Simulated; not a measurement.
# Ba4NaAuNO8: a short molecular-dynamics run

A trajectory of Ba4NaAuNO8, a defect cell with 15 atoms that was not relaxed first: 20 steps of 0.5 fs under a Langevin thermostat at 600 K.

Program: an electronic-structure code. Level of theory: DFT PBE, plane waves, PAW, scalar-relativistic, no spin polarisation. These are calculated values, not measurements.

## (1) The system as given

The cell holds 15 atoms (AuBa4NNaO8): a = 5.985 Å, b = 6.113 Å, c = 9.054 Å, α = 71.19°, β = 71.34°, γ = 92.85°.

Coordinates:

```xyz
15
Lattice="-0.1502 5.9834 -0.0214 6.1115 -0.1502 -0.0047 2.9867 2.9443 -8.0244" Properties=species:S:1:pos:R:3 pbc="T T T"
Au    2.8390    8.8108   -8.0130
Na    3.0105    2.8845   -0.0971
Ba    2.8435    5.9503   -6.0488
Ba    6.0914    2.9058   -6.0213
Ba    5.9173    2.8250   -1.8787
Ba    2.8461    5.9585   -1.8600
O     2.8103    3.0886   -2.2725
O     5.9563    5.7556   -5.5635
O     3.0491    2.8555   -4.0759
O     5.9445    5.8290   -4.1983
O     4.3946    4.4002   -7.9800
O     7.6756    4.3208   -7.9906
O     7.5673    7.3401   -7.8217
O     4.2655    7.4362   -8.0274
N     3.3191    2.6343   -5.4850
```

## (2) The run

The input, input.yaml:

```yaml
crystal:
  lattice:
    - [-0.150214, 5.983404, -0.021404]
    - [6.11152, -0.150214, -0.004668]
    - [2.986702, 2.94433, -8.024431]
  atoms:
    - { symbol: Au, position: [0.982507, 0.001966, 0.995948] }
    - { symbol: Na, position: [0.489458, 0.499489, 0.010508] }
    - { symbol: Ba, position: [0.627232, 0.113165, 0.752053] }
    - { symbol: Ba, position: [0.132656, 0.633617, 0.749644] }
    - { symbol: Ba, position: [0.37937, 0.863877, 0.232602] }
    - { symbol: Ba, position: [0.892488, 0.375627, 0.229192] }
    - { symbol: O, position: [0.385765, 0.331513, 0.281972] }
    - { symbol: O, position: [0.638165, 0.652477, 0.691239] }
    - { symbol: O, position: [0.234115, 0.25681, 0.507163] }
    - { symbol: O, position: [0.736408, 0.736251, 0.520794] }
    - { symbol: O, position: [0.252454, 0.239682, 0.993646] }
    - { symbol: O, position: [0.25215, 0.776036, 0.994662] }
    - { symbol: O, position: [0.767951, 0.781952, 0.972233] }
    - { symbol: O, position: [0.757332, 0.228722, 0.998222] }
    - { symbol: "N", position: [0.109443, 0.211942, 0.683119] }
kpoints:
  mp_grid: { grid: [3, 3, 2] }
magnetization:
  spin_polarized: false
scf:
  occupations: { method: fermi_dirac, width: 0.05 }
hamiltonian:
  pseudopotentials: { kind: paw }
  xc: pbe
basis:
  ecutwfc: 420
md:
  timestep: 0.5
  n_steps: 20
  ensemble: nvt_langevin
  temperature: 600.0
  initial_velocities: maxwell_boltzmann
  seed: 490999
```

On the command line:

```
> dft run input.yaml --threads 2 --pin off --max-ram 2560MiB --backend cpu --events-out ev --progress --plain --runs-dir out
```

Output, shortened:

```text
Warning: md: disabling space-group detection — thermal motion breaks the input geometry's symmetry, so no spatial operation reduces the k-mesh or symmetrises the density; time reversal is kept, so that k and −k are solved as one point where they differ and the mesh holds both, and exact [...]
Warning: RAYON_NUM_THREADS=2 ignored (pool sized by the plan → 2); use --threads N
[...]
Pseudopotentials: kind: paw
Pseudopotential: Au, paw, valence charge 19, recommended cutoff 420 eV (normal), Au.paw
Pseudopotential: Na, paw, valence charge 9, recommended cutoff 420 eV (normal), Na.paw
Pseudopotential: Ba, paw, valence charge 10, recommended cutoff 420 eV (normal), Ba.paw
Pseudopotential: O, paw, valence charge 6, recommended cutoff 420 eV (normal), O.paw
Pseudopotential: N, paw, valence charge 5, recommended cutoff 420 eV (normal), N.paw
Functional definition: PBE
[...]
Crystal: 15 atoms, lattice volume = 292.774 Å³
Basis set: ecut = 420 eV, 5699 PW (Γ), exchange–correlation on 90×90×128 points (8 copies of the dense FFT grid, shifted against one another)
Bands: 76, of which v1, the nominal top of the filled ones, is band 61 counted from 1 (60 counted from 0)
Symmetry: 1 space group operations
k-points: 10 of 18 (time reversal used)
[...]
SCF iter   1: F=—  HF=-43355.344899 eV  |F-HF|=—  |Δ(HF+E_count)|=         —  Δρ=2.78e-2  dr2=3.16e0  ethr=1.77e-3  ⟨swp⟩=7.2  Hψ=3391  notcnv=0  defer=50
[...]
md step     0: t =     0.00 fs  T =   560.0 K  F+E_penalty+E_count = -43355.14408157 eV  E_kin = 1.085784 eV  (24 SCF iters)
[...]
SCF iter   4: F=—  HF=-43355.159116 eV  |F-HF|=—  |Δ(HF+E_count)|=   7.26e-5  Δρ=2.78e-4  dr2=2.92e-4  ethr=1.18e-6  ⟨swp⟩=1.0  Hψ=760  notcnv=0
```

## (3) The output, continued

Output, continued, shortened:

```text
SCF iter   5: F=—  HF=-43355.159140 eV  |F-HF|=—  |Δ(HF+E_count)|=   2.33e-5  Δρ=1.68e-4  dr2=1.09e-4  ethr=2.41e-7  ⟨swp⟩=1.2  Hψ=765  notcnv=0
[...]
md step     1: t =     0.50 fs  T =   571.6 K  F+E_penalty+E_count = -43355.15927770 eV  E_kin = 1.108286 eV  (15 SCF iters)
[...]
md step     6: t =     3.00 fs  T =   632.4 K  F+E_penalty+E_count = -43355.35719930 eV  E_kin = 1.226212 eV  (6 SCF iters)
[...]
md step    11: t =     5.50 fs  T =   725.2 K  F+E_penalty+E_count = -43355.69671209 eV  E_kin = 1.406069 eV  (9 SCF iters)
[...]
md step    16: t =     8.00 fs  T =   851.9 K  F+E_penalty+E_count = -43356.05106660 eV  E_kin = 1.651764 eV  (8 SCF iters)
[...]
md step    19: t =     9.50 fs  T =   885.3 K  F+E_penalty+E_count = -43356.14877685 eV  E_kin = 1.716539 eV  (8 SCF iters)
[...]
md step    20: t =    10.00 fs  T =   876.7 K  F+E_penalty+E_count = -43356.13753443 eV  E_kin = 1.699863 eV  (16 SCF iters)
SCF converged after 16 iterations
Free energy (F): -43356.137534 eV
[...]
E sigma→0 (E₀):  -43356.086858 eV
Entropy (-TS):   -0.101354 eV (-6.757 meV/atom)
Fermi energy:    7.589107 eV
[...]
--- Forces (eV/Å), atoms counted from 1 ---
  atom   1  Au    -0.94829462     3.12543462    -0.40177767
  atom   2  Na    -0.92540516    -0.53024890     0.51096587
  atom   3  Ba     0.25537596    -0.48073878    -1.03291949
  atom   4  Ba    -0.09849241     0.00205862    -0.98253534
  atom   5  Ba     0.41692216     0.03501427     1.10421678
  atom   6  Ba    -0.19345470    -0.34500930     0.87127569
  atom   7  O      0.39423672     0.45723136     1.85218194
  atom   8  O      0.02079507     0.00567448     0.77449943
[...]
--- MD trajectory: 20 steps, t = 0.0 → 10.0 fs ---
  final state: T = 876.7 K   F+E_penalty+E_count = -43356.13753443 eV   E_kin = 1.699863 eV
```

Wall time 2.9 min (2 threads of Intel Xeon Platinum 8488C (Sapphire Rapids), shared host); peak memory 0.86 GiB.

## (4) What the atoms did

One step in 2; energies are changes from step 0; msd is the mean square displacement from the start, the centre of mass held:

```
time (fs)  T (K)  potential energy change (meV/atom)  msd N (Å²)  msd O (Å²)  msd Na (Å²)  msd Ba (Å²)
      0.0    560                                 0.0       0.000       0.000        0.000        0.000
      1.0    594                                -2.7       0.000       0.000        0.000        0.000
      2.0    608                                -7.6       0.000       0.000        0.000        0.000
      3.0    632                               -14.2       0.001       0.001        0.001        0.000
      4.0    662                               -22.3       0.001       0.001        0.001        0.000
      5.0    703                               -31.9       0.002       0.002        0.002        0.000
      6.0    738                               -41.9       0.004       0.004        0.003        0.000
      7.0    787                               -51.8       0.006       0.005        0.003        0.001
      8.0    852                               -60.5       0.009       0.007        0.004        0.001
      9.0    907                               -66.1       0.013       0.009        0.004        0.001
     10.0    877                               -66.2       0.018       0.011        0.005        0.001
```

time (fs), T (K) and a bar:
```
      0.0        560 
      0.5        572 #
      1.0        594 ###
      1.5        588 ##
      2.0        608 ####
      2.5        604 ####
      3.0        632 ######
      3.5        635 #######
      4.0        662 #########
      4.5        701 ############
      5.0        703 ############
      5.5        725 ##############
      6.0        738 ###############
      6.5        772 ##################
      7.0        787 ####################
      7.5        798 #####################
      8.0        852 #########################
      8.5        853 #########################
      9.0        907 ##############################
      9.5        885 ############################
     10.0        877 ###########################
```

Pair distribution over the second half of the run:

```
r (Å)  g O–O  g Ba–O
 0.68   0.00    0.00
 0.84   0.00    0.00
 1.00   0.00    0.00
 1.16   0.00    0.00
 1.32   0.24    0.00
 1.48   2.18    0.00
 1.64   0.00    0.00
 1.80   0.40    0.00
 1.96   1.02    0.00
 2.12   0.00    0.00
 2.28   0.00    0.00
 2.44   0.00    0.00
 2.60   0.00    0.14
```

First peaks of g(r) (not always the tallest), and, where a minimum follows, the mean number of second-named atoms round a first-named one up to the next minimum:

```
pair  peak (Å)  height  minimum (Å)  neighbours
 O–O      1.48     2.2         1.64         0.2
```

## (5) Positions and forces

Positions (Å) and forces (eV/Å):

```xyz
15
Lattice="-0.150 5.983 -0.021 6.112 -0.150 -0.005 2.987 2.944 -8.024" Properties=species:S:1:pos:R:3:forces:R:3 pbc="T T T" time_fs=1.5 T=588 dE=-0.0743
Au    2.839    8.808   -8.011    0.507    4.039   -0.244
Na    3.017    2.896   -0.102   -0.306    0.169    0.569
Ba    2.847    5.948   -6.051    0.340   -0.419   -0.854
Ba    6.094    2.906   -6.024   -0.148   -0.018   -0.823
Ba    5.914    2.823   -1.879    0.418   -0.034    1.167
Ba    2.845    5.964   -1.857   -0.240   -0.138    0.984
O     2.812    3.086   -2.278    0.271    0.271    2.560
O     5.961    5.766   -5.573    0.066   -0.094   -1.789
O     3.048    2.852   -4.081   -0.642   -0.274   -6.037
O     5.939    5.839   -4.196    0.060    0.084    2.240
O     4.391    4.414   -7.959   -0.667   -1.642   -0.487
O     7.672    4.312   -7.995    0.406   -1.471   -0.309
O     7.553    7.331   -7.818   -0.697   -0.640   -0.272
O     4.265    7.437   -8.038    0.215   -0.186   -0.329
N     3.315    2.641   -5.476    0.416    0.353    3.623
15
Lattice="-0.150 5.983 -0.021 6.112 -0.150 -0.005 2.987 2.944 -8.024" Properties=species:S:1:pos:R:3:forces:R:3 pbc="T T T" time_fs=3.0 T=632 dE=-0.2131
Au    2.839    8.805   -8.010    0.236    3.933   -0.261
Na    3.023    2.908   -0.104   -0.401    0.058    0.565
Ba    2.851    5.945   -6.054    0.336   -0.423   -0.863
Ba    6.097    2.906   -6.026   -0.145   -0.012   -0.828
Ba    5.910    2.820   -1.880    0.422   -0.026    1.161
Ba    2.843    5.970   -1.854   -0.235   -0.152    0.974
O     2.816    3.085   -2.282    0.281    0.319    2.644
O     5.963    5.775   -5.586    0.068   -0.077   -1.319
O     3.048    2.848   -4.094   -0.687   -0.379   -6.082
O     5.935    5.851   -4.192    0.052    0.071    1.799
O     4.388    4.424   -7.939   -0.682   -1.687   -0.508
O     7.667    4.301   -7.998    0.405   -1.436   -0.297
O     7.539    7.323   -7.813   -0.348   -0.357   -0.283
O     4.265    7.440   -8.047    0.240   -0.211   -0.295
N     3.311    2.648   -5.464    0.458    0.379    3.592
15
Lattice="-0.150 5.983 -0.021 6.112 -0.150 -0.005 2.987 2.944 -8.024" Properties=species:S:1:pos:R:3:forces:R:3 pbc="T T T" time_fs=4.5 T=701 dE=-0.4048
Au    2.840    8.803   -8.009   -0.060    3.789   -0.284
Na    3.030    2.920   -0.106   -0.512   -0.065    0.549
Ba    2.855    5.944   -6.057    0.322   -0.432   -0.880
Ba    6.100    2.906   -6.029   -0.137   -0.006   -0.839
Ba    5.907    2.818   -1.880    0.422   -0.018    1.151
Ba    2.842    5.975   -1.852   -0.227   -0.175    0.958
O     2.822    3.085   -2.285    0.299    0.365    2.690
O     5.963    5.781   -5.601    0.058   -0.056   -0.744
O     3.050    2.842   -4.115   -0.763   -0.471   -5.963
O     5.933    5.864   -4.184    0.055    0.056    1.255
O     4.384    4.431   -7.921   -0.674   -1.706   -0.523
O     7.664    4.289   -7.999    0.399   -1.383   -0.281
O     7.522    7.315   -7.808    0.029   -0.056   -0.281
O     4.264    7.442   -8.058    0.260   -0.234   -0.252
N     3.305    2.655   -5.450    0.528    0.393    3.445
15
Lattice="-0.150 5.983 -0.021 6.112 -0.150 -0.005 2.987 2.944 -8.024" Properties=species:S:1:pos:R:3:forces:R:3 pbc="T T T" time_fs=5.5 T=725 dE=-0.5526
Au    2.840    8.802   -8.008   -0.266    3.684   -0.302
Na    3.034    2.926   -0.106   -0.589   -0.149    0.537
Ba    2.858    5.943   -6.060    0.310   -0.439   -0.895
Ba    6.101    2.906   -6.031   -0.129   -0.004   -0.851
Ba    5.906    2.816   -1.881    0.421   -0.012    1.143
Ba    2.840    5.979   -1.850   -0.221   -0.197    0.945
O     2.825    3.086   -2.286    0.316    0.386    2.659
O     5.962    5.785   -5.612    0.049   -0.042   -0.362
O     3.050    2.839   -4.131   -0.848   -0.502   -5.699
O     5.932    5.873   -4.178    0.057    0.046    0.893
O     4.380    4.433   -7.909   -0.657   -1.700   -0.529
O     7.661    4.279   -7.999    0.388   -1.332   -0.266
O     7.511    7.310   -7.804    0.285    0.141   -0.272
O     4.264    7.444   -8.066    0.279   -0.263   -0.218
N     3.302    2.659   -5.440    0.603    0.382    3.216
15
Lattice="-0.150 5.983 -0.021 6.112 -0.150 -0.005 2.987 2.944 -8.024" Properties=species:S:1:pos:R:3:forces:R:3 pbc="T T T" time_fs=7.0 T=787 dE=-0.7764
Au    2.841    8.801   -8.007   -0.528    3.527   -0.337
Na    3.040    2.934   -0.106   -0.703   -0.274    0.518
Ba    2.862    5.943   -6.063    0.292   -0.451   -0.928
Ba    6.103    2.906   -6.034   -0.117   -0.002   -0.881
Ba    5.904    2.814   -1.881    0.421    0.002    1.130
Ba    2.838    5.984   -1.846   -0.212   -0.239    0.922
O     2.831    3.088   -2.285    0.347    0.417    2.540
O     5.962    5.789   -5.627    0.039   -0.023    0.107
O     3.050    2.834   -4.159   -1.064   -0.508   -4.791
O     5.930    5.886   -4.167    0.057    0.035    0.449
O     4.373    4.436   -7.893   -0.616   -1.675   -0.526
O     7.661    4.262   -7.999    0.338   -1.227   -0.234
O     7.496    7.302   -7.801    0.637    0.403   -0.240
O     4.265    7.450   -8.079    0.308   -0.311   -0.156
N     3.296    2.668   -5.420    0.801    0.326    2.425
15
Lattice="-0.150 5.983 -0.021 6.112 -0.150 -0.005 2.987 2.944 -8.024" Properties=species:S:1:pos:R:3:forces:R:3 pbc="T T T" time_fs=8.5 T=853 dE=-0.9576
Au    2.842    8.800   -8.006   -0.740    3.336   -0.372
Na    3.044    2.941   -0.106   -0.812   -0.398    0.510
Ba    2.867    5.943   -6.067    0.274   -0.464   -0.973
Ba    6.105    2.907   -6.037   -0.107   -0.001   -0.926
Ba    5.903    2.812   -1.882    0.421    0.017    1.118
Ba    2.836    5.990   -1.844   -0.204   -0.290    0.899
O     2.837    3.090   -2.279    0.379    0.450    2.275
O     5.961    5.791   -5.640    0.029   -0.007    0.476
O     3.050    2.826   -4.190   -1.456   -0.450   -2.839
O     5.927    5.899   -4.155    0.055    0.030    0.100
O     4.367    4.434   -7.878   -0.567   -1.626   -0.511
O     7.664    4.242   -8.000    0.265   -1.097   -0.192
O     7.483    7.294   -7.798    0.973    0.649   -0.192
O     4.268    7.456   -8.091    0.317   -0.353   -0.082
N     3.290    2.679   -5.396    1.173    0.202    0.709
15
Lattice="-0.150 5.983 -0.021 6.112 -0.150 -0.005 2.987 2.944 -8.024" Properties=species:S:1:pos:R:3:forces:R:3 pbc="T T T" time_fs=10.0 T=877 dE=-0.9935
Au    2.842    8.799   -8.005   -0.948    3.125   -0.402
Na    3.046    2.948   -0.107   -0.925   -0.530    0.511
Ba    2.871    5.944   -6.069    0.255   -0.481   -1.033
Ba    6.108    2.907   -6.040   -0.098    0.002   -0.983
Ba    5.901    2.810   -1.883    0.417    0.035    1.104
Ba    2.832    5.995   -1.841   -0.193   -0.345    0.871
O     2.842    3.095   -2.270    0.394    0.457    1.852
O     5.960    5.791   -5.653    0.021    0.006    0.774
O     3.050    2.819   -4.225   -2.109   -0.240    0.683
O     5.923    5.910   -4.142    0.049    0.029   -0.183
O     4.359    4.430   -7.863   -0.501   -1.555   -0.485
O     7.666    4.222   -8.002    0.176   -0.951   -0.138
O     7.471    7.284   -7.797    1.305    0.894   -0.129
O     4.271    7.464   -8.104    0.337   -0.403   -0.002
N     3.285    2.691   -5.372    1.821   -0.042   -2.442
```

## (6) Results

```
                             quantity                                    value
                               length                       20 steps of 0.5 fs
     temperature, first and last step                            560 and 877 K
             temperature, second half            mean 809 K, from 703 to 907 K
        potential energy, second half              -54 meV/atom from the start
mean square displacement, second half  N 0.009, O 0.006, Na 0.003, Ba 0.001 Å²
```

Against a set 600 K the second half averages 809 K, going from 703 to 877 K over that half; the potential energy of that half lies 54 meV/atom under the start, so the atoms have moved to lower-lying arrangements, and the energy set free heats the cell. The farthest move is 0.15 Å, against a mean nearest distance of 2.0 Å at the start: no atom has changed site so far. Averages from a run of 10 fs with 15 atoms are rough.
